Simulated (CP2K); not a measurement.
# CH5BOSi (SMILES OC1B[SiH2]1): GFN1-xTB

What is the vertical ionisation energy of CH5BOSi at GFN1-xTB? 

The results are computed with CP2K 2026.2.

4 further runs of the same task are left out: 4 set aside as unsound or not needed.

### Step 1. The structure to begin with

CH5BOSi: 9 atoms, total charge 0, spin state singlet. As SMILES, `OC1B[SiH2]1`. Geometry: a rough force-field guess. This is one conformer, not always the lowest.

Bond lengths: O1–C2 1.373 Å, C2–B3 1.547 Å, C2–Si4 1.748 Å, B3–Si4 1.954 Å, O1–H5 1.052 Å, C2–H6 1.128 Å, B3–H7 1.237 Å, Si4–H8 1.476 Å, Si4–H9 1.512 Å. Some angles: O1–C2–B3 108.6°, O1–C2–Si4 113.6°, B3–C2–Si4 72.5°, C2–B3–Si4 58.6°, C2–Si4–B3 49.0°, O1–C2–H6 118.1°, B3–C2–H6 115.9°, Si4–C2–H6 119.3°, C2–O1–H5 104.3°, C2–B3–H7 151.4°.

### Step 2. Energy and forces at GFN1-xTB

The input, calc.inp:

```
&GLOBAL
 PROJECT calc
 RUN_TYPE ENERGY_FORCE
 PRINT_LEVEL MEDIUM
&END

&FORCE_EVAL
 METHOD QUICKSTEP
 &DFT
  CHARGE 0
  MULTIPLICITY 1
  # Quickstep
  &QS
   METHOD XTB
   EPS_DEFAULT 1.0E-10
   &XTB
    GFN_TYPE 1
    CHECK_ATOMIC_CHARGES F
   &END
  &END
  # no periodic images
  &POISSON
   PERIODIC NONE
   POISSON_SOLVER ANALYTIC
  &END
  # SCF settings
  &SCF
   SCF_GUESS ATOMIC
   EPS_SCF 1.0E-06
   MAX_SCF 30
   &OT ON
    MINIMIZER DIIS
    PRECONDITIONER FULL_SINGLE_INVERSE
   &END
   &OUTER_SCF
    EPS_SCF 1.0E-06
    MAX_SCF 5
   &END
  &END
  &PRINT
   &MOMENTS
    PERIODIC F
    REFERENCE COM
    MAX_MOMENT 1
   &END
   &MO_CUBES
    NLUMO 1
    NHOMO -1
    WRITE_CUBE F
   &END
   &HIRSHFELD OFF
   &END
  &END
 &END
 &SUBSYS
  # vacuum box
  &CELL
   ABC [angstrom] 13.8 13.7 13.9
   PERIODIC NONE
  &END
  &COORD
   UNIT bohr
   O     -0.8307236     0.9180290    -2.8886354
   C     -0.0857936     1.2069681    -0.4195192
   B      2.3523311    -0.3473317     0.0056692
   Si    -0.8660615    -1.3632484     1.5042220
   H     -2.5743739     1.8666715    -2.9908695
   H     -0.0954312     3.1720943     0.4081808
   H      4.6498601    -0.6774668    -0.2706088
   H     -1.6245975    -3.7460041     0.2700419
   H     -0.7577802    -1.1170171     4.3488267
  &END
  &TOPOLOGY
   &CENTER_COORDINATES
   &END
  &END
 &END
 &PRINT
  &FORCES ON
  &END
 &END
&END
```

Command:

```bash
OMP_NUM_THREADS=1 cp2k.psmp calc.inp > calc.out
```

The log of the run:

```text
CP2K| version string:                                       CP2K version 2026.2
[...]
 GLOBAL| Method name                                                        CP2K
[...]
 GLOBAL| Run type                                                   ENERGY_FORCE
[...]
                             - Atoms:                                          9
[...]
                             - Spherical basis functions:                     31
[...]
 Number of electrons:                                                         22
[...]
     1 OT DIIS     0.80E-01    0.0     0.07828749       -12.5123043261 -1.25E+01
[...]
    16 OT DIIS     0.80E-01    0.0     0.00000063       -12.5933856167 -3.91E-11
  *** SCF run converged in    16 steps ***
[...]
 TB_DIPOLE| Moment [Debye]         -0.94153680       1.00608299       0.88712122
 TB_DIPOLE| Derivative [a.u.]       0.00000000       0.00000000       0.00000000
[...]
 ENERGY| Total FORCE_EVAL ( QS ) energy [hartree]            -12.593385616682738
 FORCES| Atomic forces [hartree/bohr]
 FORCES|   Atom     x               y               z               |f|
 FORCES|      1 -7.14567330E-02  3.77344175E-02 -4.47243903E-02   9.23592012E-02
 FORCES|      2  1.27707430E-03  9.96830228E-02 -1.75467326E-03   9.97066439E-02
 FORCES|      3  4.86546509E-02 -4.78053401E-02  3.33470475E-02   7.59252999E-02
 FORCES|      4  1.04193414E-02 -8.13855351E-02  5.64488208E-02   9.95923560E-02
 FORCES|      5  4.67748059E-02 -2.95301462E-02 -6.78056836E-03   5.57304953E-02
 FORCES|      6  2.00374658E-03 -1.93199407E-03 -1.73308423E-02   1.75529398E-02
 FORCES|      7 -1.94557605E-02  1.61885688E-02 -9.06678124E-03   2.68849940E-02
 FORCES|      8 -8.81383760E-03  1.04561446E-02  7.79251274E-03   1.57396934E-02
 FORCES|      9 -9.40328797E-03 -3.40913830E-03 -1.79311255E-02   2.05321531E-02
 FORCES| Sum    -3.93782229E-16  1.58293517E-16 -3.12250226E-17
 FORCES| Total atomic force                                       4.25554090E-16
[...]
```

Run time: 1.5 s. Hardware: 1 thread of Intel Xeon Platinum 8488C (Sapphire Rapids), shared host; peak memory 0.2 GiB.

### Step 3. The doublet cation, same level

The input, run.inp:

```
&GLOBAL
    PROJECT run
    RUN_TYPE ENERGY_FORCE
    PRINT_LEVEL MEDIUM
&END

&FORCE_EVAL
    METHOD QS
    &DFT
        CHARGE 1
        MULTIPLICITY 2
        UKS T
        &QS
            METHOD XTB
            EPS_DEFAULT 1.0E-10
            &XTB
                GFN_TYPE 1
                CHECK_ATOMIC_CHARGES F
            &END
        &END
        &POISSON
            PERIODIC NONE
            POISSON_SOLVER ANALYTIC
        &END
        &SCF
            SCF_GUESS ATOMIC
            EPS_SCF 1.0E-06
            MAX_SCF 40
            &OT
                MINIMIZER DIIS
                PRECONDITIONER FULL_SINGLE_INVERSE
            &END
            &OUTER_SCF
                EPS_SCF 1.0E-06
                MAX_SCF 5
            &END
        &END
        &PRINT
            &MOMENTS
                PERIODIC F
                REFERENCE COM
                MAX_MOMENT 1
            &END
            &MO_CUBES
                NLUMO 1
                NHOMO -1
                WRITE_CUBE F
            &END
            &HIRSHFELD OFF
            &END
        &END
    &END
    &SUBSYS
        &CELL
            ABC 13.8 13.7 13.9
            PERIODIC NONE
        &END
        &COORD
            UNIT bohr
            O     -0.8307236     0.9180290    -2.8886354
            C     -0.0857936     1.2069681    -0.4195192
            B      2.3523311    -0.3473317     0.0056692
            Si    -0.8660615    -1.3632484     1.5042220
            H     -2.5743739     1.8666715    -2.9908695
            H     -0.0954312     3.1720943     0.4081808
            H      4.6498601    -0.6774668    -0.2706088
            H     -1.6245975    -3.7460041     0.2700419
            H     -0.7577802    -1.1170171     4.3488267
        &END
        &TOPOLOGY
            &CENTER_COORDINATES
            &END
        &END
    &END
    &PRINT
        &FORCES ON
        &END
    &END
&END
```

Command:

```bash
OMP_NUM_THREADS=1 cp2k.psmp -i run.inp > run.out 2>&1
```

The log of the run:

```text
CP2K| version string:                                       CP2K version 2026.2
[...]
 GLOBAL| Method name                                                        CP2K
[...]
 GLOBAL| Run type                                                   ENERGY_FORCE
[...]
                             - Atoms:                                          9
[...]
                             - Spherical basis functions:                     31
[...]
 Number of electrons:                                                         11
[...]
     1 OT DIIS     0.80E-01    0.0     0.04814313       -12.0084306788 -1.20E+01
[...]
    21 OT DIIS     0.80E-01    0.0     0.00000088       -12.1315417890 -1.80E-10
  *** SCF run converged in    21 steps ***
[...]
 TB_DIPOLE| Moment [Debye]          0.30118708       0.22713818       2.56876963
 TB_DIPOLE| Derivative [a.u.]       0.00000000       0.00000000       0.00000000
[...]
 ENERGY| Total FORCE_EVAL ( QS ) energy [hartree]            -12.131541789096378
 FORCES| Atomic forces [hartree/bohr]
 FORCES|   Atom     x               y               z               |f|
 FORCES|      1 -6.50076748E-02  2.96401905E-02 -1.79850054E-02   7.36749557E-02
 FORCES|      2  2.27866089E-02  8.65911471E-02 -1.73950367E-02   9.12131767E-02
 FORCES|      3  6.31386275E-02 -5.52978142E-03  1.23730330E-03   6.33923946E-02
 FORCES|      4 -3.31794531E-02 -8.42345354E-02  6.69699066E-02   1.12611285E-01
 FORCES|      5  4.34027196E-02 -2.81503302E-02 -9.59886850E-03   5.26153536E-02
 FORCES|      6  1.76692975E-03 -7.30975635E-03 -1.10603873E-02   1.33748550E-02
 FORCES|      7 -2.25007729E-02  5.65556330E-03 -1.75364465E-03   2.32668315E-02
 FORCES|      8 -5.33589467E-03  7.13145178E-03  5.38841227E-03   1.04098205E-02
 FORCES|      9 -5.07109026E-03 -3.79394941E-03 -1.58026797E-02   1.70245321E-02
 FORCES| Sum    -9.10729825E-17 -1.34441069E-17 -2.91433544E-16
 FORCES| Total atomic force                                       3.05628112E-16
[...]
```

Run time: 1.5 s. Hardware: 1 thread of Intel Xeon Platinum 8488C (Sapphire Rapids), shared host; peak memory 0.2 GiB.

### Step 4. What came out

At GFN1-xTB:

| quantity | value |
| --- | --- |
| singlet CH5BOSi: total energy | -12.59339 Eh |
| singlet CH5BOSi: dipole moment (from atomic charges alone) | 1.64 D |
| singlet CH5BOSi: HOMO energy | -9.71 eV |
| singlet CH5BOSi: dispersion energy | -6.56 kJ/mol |
| singlet CH5BOSi: largest force on an atom | 5.127 eV/Å |
| doublet cation: total energy | -12.13154 Eh |
| doublet cation: HOMO energy (highest over α and β) | -15.53 eV |
| doublet cation: dispersion energy | -6.56 kJ/mol |
| doublet cation: largest force on an atom | 5.791 eV/Å |
| vertical ionisation energy (to the doublet cation) | 12.567 eV |

Removing an electron at fixed nuclei costs 12.57 eV (1213 kJ/mol). The largest force (singlet CH5BOSi) is 5.13 eV/Å: the shape isn't a stationary point for this species at this level. xTB total energies overstate such differences by several eV unless an empirical shift is taken off; none is applied here. The dipole (singlet CH5BOSi) comes from point charges on the atoms alone, without atomic dipoles, so it is partial.
